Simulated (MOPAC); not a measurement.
# CH5FOSn (SMILES FC[O][SnH3]) at MNDO

Aim: the vertical ionisation energy of CH5FOSn at MNDO, from 2 runs. 

Program for the calculation: MOPAC 23.2.5.

9 further runs of the same task are left out: 9 set aside as unsound or not needed.

### Step 1. The molecule

The species is CH5FOSn (9 atoms), meant as a singlet with charge 0. As SMILES, `FC[O][SnH3]`. Geometry: optimised at MNDO. This is one conformer, not always the lowest.

Bond lengths: F1–C2 1.359 Å, C2–O3 1.370 Å, O3–Sn4 1.993 Å, C2–H5 1.133 Å, C2–H6 1.132 Å, Sn4–H7 1.590 Å, Sn4–H8 1.589 Å, Sn4–H9 1.591 Å. Some angles: F1–C2–O3 108.8°, C2–O3–Sn4 128.8°, F1–C2–H5 109.1°, F1–C2–H6 109.6°, O3–C2–H5 113.8°, O3–C2–H6 108.6°, O3–Sn4–H7 106.3°, O3–Sn4–H8 102.3°, O3–Sn4–H9 107.1°, H5–C2–H6 106.9°.

### Step 2. Vibrational wavenumbers at MNDO

job.mop

```
MNDO THERMO FORCE SINGLET AUX(PRECISION=6) T=10M THREADS=1
MNDO frequencies
FC[O][SnH3]
F     -1.092717 +1     1.914952 +1    -0.206927 +1
C     -1.222310 +1     0.701889 +1     0.391106 +1
O     -0.590582 +1    -0.238932 +1    -0.378978 +1
Sn     1.312281 +1    -0.828337 +1    -0.319249 +1
H     -0.826259 +1     0.766563 +1     1.450217 +1
H     -2.318570 +1     0.430617 +1     0.465265 +1
H      1.613969 +1    -1.210647 +1     1.194577 +1
H      1.310030 +1    -2.081612 +1    -1.295760 +1
H      2.194365 +1     0.388033 +1    -0.840899 +1
```

Started as:

```sh
$ mopac job.mop
```

job.out:

```text
MOPAC v23.2.5
MNDO CALCULATION RESULTS
[...]
           Empirical Formula: C H5 O F Sn  =     9 atoms
      MOLECULAR POINT GROUP   :   C1
[...]
 DIPOLE           X         Y         Z       TOTAL
 POINT-CHG.     2.035     1.359     2.314     3.368
 HYBRID        -0.073    -0.695    -0.279     0.752
 SUM            1.962     0.664     2.035     2.904
          GRADIENT NORM =   0.00722
[...]
          ZERO POINT ENERGY      37.267 KCAL/MOL
[...]
 FREQUENCY            11.57         Sn4 -- H 8         +19.3% (999.0%)      0.2%
[...]
 FREQUENCY            72.23         F 1 -- C 2         +25.3% (480.2%)      0.0%
[...]
 FREQUENCY          2107.88         Sn4 -- H 7         +53.2% ( 73.1%)     99.1%
[...]
 FREQUENCY          2123.14         Sn4 -- H 8         +75.4% ( 86.4%)     99.9%
[...]
 FREQUENCY          3124.92         C 2 -- H 5         +61.5% ( 81.1%)     98.8%
[...]
 FREQUENCY          3191.84         C 2 -- H 6         +63.1% ( 78.8%)     98.2%
[...]
   TEMP. (K)   PARTITION FUNCTION   H.O.F.    ENTHALPY  HEAT CAPACITY ENTROPY
                                   KCAL/MOL   CAL/MOLE    CAL/K/MOL  CAL/K/MOL
 298.00  VIB.     0.1344D+03                  2023.9253    12.7475    16.5311
         ROT.     0.1449D+06                   888.2803     2.9808    26.5966
         INT.     0.1948D+08                  2912.2056    15.7283    43.1277
         TRA.     0.2157D+28                  1480.4672     4.9680    41.3104
         TOT.                      -58.684    4392.6727    20.6963    84.4381
 200.00  VIB.     0.4222D+02                   981.5904     8.5053    12.3459
         ROT.     0.7968D+05                   596.1613     2.9808    25.4080
[...]
           FORCE CONSTANT IN CARTESIAN COORDINATES (Millidynes/A)
    ATOM   CHEMICAL       X               Y               Z
   NUMBER   SYMBOL  FORCE CONSTANT  FORCE CONSTANT  FORCE CONSTANT
      1       F       10.633551        1.192129        0.849924
      2       C       11.872234       11.341583        8.801712
      3       O        2.338779       10.244729        3.082291
      4      Sn        4.491184        4.877925        4.882499
      5       H        1.565610        2.308021        3.591387
      6       H        1.570915        1.944972        3.992334
      7       H        1.138357        0.853161        1.125349
      8       H        0.693673        1.757900        0.698064
      9       H        2.065902        0.348970        0.687635
[...]
 * JOB ENDED NORMALLY *
[...]
```

Wall time 0.08 s (1 thread of Intel Xeon 6975P-C (Granite Rapids), shared host).

### Step 3. The doublet cation: the energy at MNDO

run.mop

```
MNDO DOUBLET CHARGE=1 DISP 1SCF AUX(PRECISION=9) THREADS=1


F     -1.092717 +1     1.914952 +1    -0.206927 +1
C     -1.222310 +1     0.701889 +1     0.391106 +1
O     -0.590582 +1    -0.238932 +1    -0.378978 +1
Sn     1.312281 +1    -0.828337 +1    -0.319249 +1
H     -0.826259 +1     0.766563 +1     1.450217 +1
H     -2.318570 +1     0.430617 +1     0.465265 +1
H      1.613969 +1    -1.210647 +1     1.194577 +1
H      1.310030 +1    -2.081612 +1    -1.295760 +1
H      2.194365 +1     0.388033 +1    -0.840899 +1
```

Started as:

```sh
$ mopac run.mop
```

run.out:

```text
MOPAC v23.2.5
MNDO CALCULATION RESULTS
[...]
           Empirical Formula: C H5 O F Sn  =     9 atoms
      MOLECULAR POINT GROUP   :   C1
[...]
     SCF FIELD WAS ACHIEVED
[...]
                              SUM =        184.15927 KCAL/MOL = FINAL HEAT OF FORMATION
          TOTAL ENERGY            =      -1084.16251 EV
          ELECTRONIC ENERGY       =      -2728.63521 EV
          CORE-CORE REPULSION     =       1644.47270 EV
          COSMO AREA              =        123.40 SQUARE ANGSTROMS
          COSMO VOLUME            =        112.64 CUBIC ANGSTROMS
          IONIZATION POTENTIAL    =         17.909684 EV
          ALPHA SOMO LUMO (EV)    =        -18.075 -7.135
          BETA  SOMO LUMO (EV)    =        -17.910 -9.494
          NO. OF ALPHA ELECTRONS  =         13
          NO. OF BETA  ELECTRONS  =         12
          MOLECULAR WEIGHT        =        170.7383         POINT GROUP:  C1
[...]
                             CARTESIAN COORDINATES
   1    F       -1.092717000     1.914952000    -0.206927000
   2    C       -1.222310000     0.701889000     0.391106000
   3    O       -0.590582000    -0.238932000    -0.378978000
   4   Sn        1.312281000    -0.828337000    -0.319249000
   5    H       -0.826259000     0.766563000     1.450217000
   6    H       -2.318570000     0.430617000     0.465265000
   7    H        1.613969000    -1.210647000     1.194577000
   8    H        1.310030000    -2.081612000    -1.295760000
   9    H        2.194365000     0.388033000    -0.840899000
           Empirical Formula: C H5 O F Sn  =     9 atoms
      MOLECULAR POINT GROUP   :   C1
[...]
              NET ATOMIC CHARGES AND DIPOLE CONTRIBUTIONS
  ATOM NO.   TYPE          CHARGE      No. of ELECS.   s-Pop       p-Pop
    1          F          -0.177027        7.1770     1.89667     5.28036
    2          C           0.305244        3.6948     1.22394     2.47082
    3          O          -0.034037        6.0340     1.82208     4.21195
    4         Sn           0.503821        3.4962     1.48421     2.01197
    5          H           0.125789        0.8742     0.87421
    6          H           0.106943        0.8931     0.89306
    7          H           0.063502        0.9365     0.93650
    8          H           0.051526        0.9485     0.94847
    9          H           0.054241        0.9458     0.94576
 DIPOLE           X         Y         Z       TOTAL
 POINT-CHG.    -1.068    -1.003     2.166     2.615
 HYBRID        -0.716     0.357     0.014     0.801
 SUM           -1.784    -0.645     2.180     2.890
[...]
                    (S**2)  =    0.757850
[...]
 * JOB ENDED NORMALLY *
[...]
```

It took 0.06 s on 1 thread of Intel Xeon 6975P-C (Granite Rapids), shared host.

### Step 4. Summary of results

At MNDO:

| quantity | value |
| --- | --- |
| run 2, MNDO: heat of formation | -58.7 kcal/mol |
| run 2, MNDO: lowest harmonic wavenumber | 12 cm⁻¹ |
| run 2, MNDO: highest harmonic wavenumber | 3192 cm⁻¹ |
| run 2, MNDO: zero-point energy | 155.9 kJ/mol |
| doublet cation: total energy | -39.84224 Eh |
| doublet cation: HOMO energy (over α and β) | -17.91 eV |
| doublet cation: LUMO energy (over α and β) | -9.49 eV |
| doublet cation: heat of formation | 184.2 kcal/mol |
| doublet cation: ⟨S²⟩ | 0.758 |
| vertical ionisation energy (to the doublet cation) | 10.531 eV |

In words: The vertical ionisation energy comes to 10.53 eV (1016 kJ/mol). All 21 modes (run 2, MNDO) are real, though the softest (12 cm⁻¹) is within numerical noise.
